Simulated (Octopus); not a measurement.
**BBr2F (dibromofluoroborane) at PBE (scalar, in the pseudopotentials, pseudodojo_pbe potentials, pseudopotentials pseudodojo_pbe, grid spacing 0.15 angstrom)**

What is the vertical ionisation energy of BBr2F (dibromofluoroborane) at PBE (scalar, in the pseudopotentials, pseudodojo_pbe potentials, pseudopotentials pseudodojo_pbe, grid spacing 0.15 angstrom)? 

Program for the calculation: Octopus 16.4.

## Step 1: The system as given

BBr2F has 4 atoms, charge 0, and is taken as a singlet. As SMILES, `FB(Br)Br`. The shape is that of a PBE0-D4/def2-TZVP optimisation.

Bond lengths: F1–B2 1.307 Å, B2–Br3 1.901 Å, B2–Br4 1.901 Å. Angles: F1–B2–Br3 119.1°, F1–B2–Br4 119.1°, Br3–B2–Br4 121.7°.

## Step 2: Energy and gradient at PBE (scalar, in the pseudopotentials, pseudodojo_pbe potentials, pseudopotentials pseudodojo_pbe, grid spacing 0.15 angstrom)

The input, geometry.xyz:

```xyz
4

F      1.316550     0.465960     0.364370
B      0.123960     0.043770     0.034160
Br    -0.483040    -1.629420     0.701450
Br    -0.957470     1.119690    -1.099980
```

On the command line:

```sh
$ OMP_NUM_THREADS=1 octopus > gs.log
```

The log of the run:

```text
Version                : 16.4
************************** Calculation Mode **************************
Input: [CalculationMode = gs]
Input: [SpinComponents = unpolarized]
******************************* Space ********************************
Octopus will run in 3 dimension(s).
Octopus will treat the system as periodic in 0 dimension(s).
Input: [AllElectronType = no]
Input: [PseudopotentialSet = pseudodojo_pbe]
Reading Coordinates from geometry.xyz
****************************** Species *******************************
  Species 'F'
    type             : pseudopotential
    file format      : UPF2
    valence charge   : 7.0
    atomic number    :   9
    form on file     : kleinman-bylander
    lmax             : 2
    llocal           : -1
    projectors per l : 2
    total projectors : 6
    application form : kleinman-bylander
    orbitals         :  4
    bound orbitals   :  4
  Species 'B'
    type             : pseudopotential
    file format      : UPF2
    valence charge   : 3.0
    atomic number    :   5
    form on file     : kleinman-bylander
    lmax             : 1
    llocal           : -1
    projectors per l : 2
    total projectors : 4
    application form : kleinman-bylander
    orbitals         :  4
    bound orbitals   :  4
  Species 'Br'
    type             : pseudopotential
    file format      : UPF2
[... 83 lines left out ...]
** Warning:
[... 32 lines left out ...]
Converged eigenvectors: 0
#  State  Eigenvalue [eV]  Occupation    Error
[... 9 lines left out ...]
Converged eigenvectors: 0
#  State  Eigenvalue [eV]  Occupation    Error
[... 30 lines left out ...]
 ediff =        8.09E-04 abs_dens =  2.43E-03 rel_dens =  1.01E-04
*********************** SCF CYCLE ITER #   11 ************************
 etot  = -1.61004958E+03 abs_ev   =  1.54E-02 rel_ev   =  4.69E-05
 ediff =        1.41E-03 abs_dens =  1.56E-03 rel_dens =  6.49E-05
*********************** SCF CYCLE ITER #   12 ************************
 etot  = -1.61003180E+03 abs_ev   =  6.20E-03 rel_ev   =  1.88E-05
 ediff =        6.53E-04 abs_dens =  6.18E-04 rel_dens =  2.58E-05
*********************** SCF CYCLE ITER #   13 ************************
 etot  = -1.61003087E+03 abs_ev   =  2.89E-05 rel_ev   =  8.80E-08
 ediff =        3.41E-05 abs_dens =  5.82E-05 rel_dens =  2.42E-06
*********************** SCF CYCLE ITER #   14 ************************
 etot  = -1.61003266E+03 abs_ev   =  7.52E-04 rel_ev   =  2.29E-06
 ediff =        6.55E-05 abs_dens =  4.81E-05 rel_dens =  2.01E-06
*********************** SCF CYCLE ITER #   15 ************************
 etot  = -1.61003219E+03 abs_ev   =  1.94E-04 rel_ev   =  5.91E-07
 ediff =        1.73E-05 abs_dens =  2.23E-05 rel_dens =  9.29E-07
Converged eigenvectors: 0
#  State  Eigenvalue [eV]  Occupation    Error
      1      -31.440685    2.000000   ( 1.7E-06)
      2      -21.138990    2.000000   ( 4.9E-06)
      3      -20.561578    2.000000   ( 1.1E-06)
[... 8 lines of this table left out ...]
     12       -7.293349    2.000000   ( 1.5E-06)
                                                                     ^
*********************** SCF CYCLE ITER #   16 ************************
 etot  = -1.61003198E+03 abs_ev   =  1.26E-04 rel_ev   =  3.84E-07
 ediff =        7.69E-06 abs_dens =  7.70E-06 rel_dens =  3.21E-07
Converged eigenvectors: 0
#  State  Eigenvalue [eV]  Occupation    Error
      1      -31.440679    2.000000   ( 4.4E-07)
      2      -21.138985    2.000000   ( 3.3E-07)
      3      -20.561573    2.000000   ( 8.0E-07)
[... 8 lines of this table left out ...]
     12       -7.293341    2.000000   ( 6.1E-07)
                                                                     ^
Info: SCF converged in   16 iterations
** Warning:
**   Some of the states are not fully converged!
Info: Number of matrix-vector products:       2496
Octopus emitted 2 warnings.
```

Wall time 3.2 min (1 thread of Intel Xeon at 2.50GHz (Skylake/Cascade Lake), shared host); peak memory 0.25 GiB.

## Step 3: The doublet cation, same level

geometry.xyz is that of step 2.

On the command line:

```sh
$ OMP_NUM_THREADS=1 octopus > gs.log
```

The log of the run:

```text
Version                : 16.4
************************** Calculation Mode **************************
Input: [CalculationMode = gs]
Input: [SpinComponents = polarized]
******************************* Space ********************************
Octopus will run in 3 dimension(s).
Octopus will treat the system as periodic in 0 dimension(s).
Input: [AllElectronType = no]
Input: [PseudopotentialSet = pseudodojo_pbe]
Reading Coordinates from geometry.xyz
****************************** Species *******************************
  Species 'F'
    type             : pseudopotential
    file format      : UPF2
    valence charge   : 7.0
    atomic number    :   9
    form on file     : kleinman-bylander
    lmax             : 2
    llocal           : -1
    projectors per l : 2
    total projectors : 6
    application form : kleinman-bylander
    orbitals         :  4
    bound orbitals   :  4
  Species 'B'
    type             : pseudopotential
    file format      : UPF2
    valence charge   : 3.0
    atomic number    :   5
    form on file     : kleinman-bylander
    lmax             : 1
    llocal           : -1
    projectors per l : 2
    total projectors : 4
    application form : kleinman-bylander
    orbitals         :  4
    bound orbitals   :  4
  Species 'Br'
    type             : pseudopotential
    file format      : UPF2
[... 83 lines left out ...]
** Warning:
[... 41 lines left out ...]
Converged eigenvectors: 0
#  State  Spin  Eigenvalue [eV]  Occupation    Error
[... 5 lines left out ...]
  [output of 6 eigenvalues skipped: maximum error = 6.4E-02]
[... 17 lines left out ...]
Converged eigenvectors: 0
#  State  Spin  Eigenvalue [eV]  Occupation    Error
[... 5 lines left out ...]
  [output of 6 eigenvalues skipped: maximum error = 5.3E-02]
[... 78 lines left out ...]
Converged eigenvectors: 2
#  State  Spin  Eigenvalue [eV]  Occupation    Error
[... 5 lines left out ...]
  [output of 6 eigenvalues skipped: maximum error = 2.6E-07]
[... 4 lines left out ...]
     12    dn      -13.575368    0.000000   ( 5.7E-07)
                                                                    ^
Total Magnetic Moment:
 mz =   1.000000
Local Magnetic Moments (sphere radius [A] =   0.654):
 Ion                    mz
   1         F       0.018639
   2         B      -0.008037
   3        Br       0.071032
   4        Br       0.067750
*********************** SCF CYCLE ITER #   24 ************************
 etot  = -1.59960897E+03 abs_ev   =  2.22E-07 rel_ev   =  4.77E-10
 ediff =        3.66E-09 abs_dens =  1.20E-05 rel_dens =  5.22E-07
Converged eigenvectors: 2
#  State  Spin  Eigenvalue [eV]  Occupation    Error
      1    up      -37.036629    1.000000   ( 8.6E-08)
      1    dn      -37.002881    1.000000   ( 6.0E-08)
      2    up      -28.131701    1.000000   ( 4.5E-07)
[... 4 lines of this table left out ...]
      4    dn      -19.989951    1.000000   ( 8.9E-08)
  [output of 6 eigenvalues skipped: maximum error = 3.1E-07]
      8    up      -15.454529    1.000000   ( 7.9E-08)
      8    dn      -15.301464    1.000000   ( 7.6E-08)
      9    up      -15.148937    1.000000   ( 4.8E-07)
[... 6 lines of this table left out ...]
     12    dn      -13.575368    0.000000   ( 4.0E-07)
                                                                    ^
Total Magnetic Moment:
 mz =   1.000000
Local Magnetic Moments (sphere radius [A] =   0.654):
 Ion                    mz
   1         F       0.018639
   2         B      -0.008037
   3        Br       0.071031
   4        Br       0.067750
Info: SCF converged in   24 iterations
** Warning:
**   Some of the states are not fully converged!
Info: Number of matrix-vector products:      10704
Octopus emitted 2 warnings.
```

Wall time 9 min (1 thread of Intel Xeon at 2.50GHz (Skylake/Cascade Lake), shared host); peak memory 0.33 GiB.

## Step 4: Summary of results

Level: PBE (scalar, in the pseudopotentials, pseudodojo_pbe potentials, pseudopotentials pseudodojo_pbe, grid spacing 0.15 angstrom).

```
                                          quantity         value
                       singlet BBr2F: total energy  -59.16758 Eh
                      singlet BBr2F: dipole moment        0.35 D
                        singlet BBr2F: HOMO energy      -7.29 eV
                      doublet cation: total energy  -58.78455 Eh
doublet cation: HOMO energy (highest over α and β)     -14.03 eV
vertical ionisation energy (to the doublet cation)     10.423 eV
```

What this shows: The vertical ionisation energy comes to 10.42 eV (240 kcal/mol). The negative HOMO energy of the first species, 7.29 eV, lies 3.13 eV below that difference.
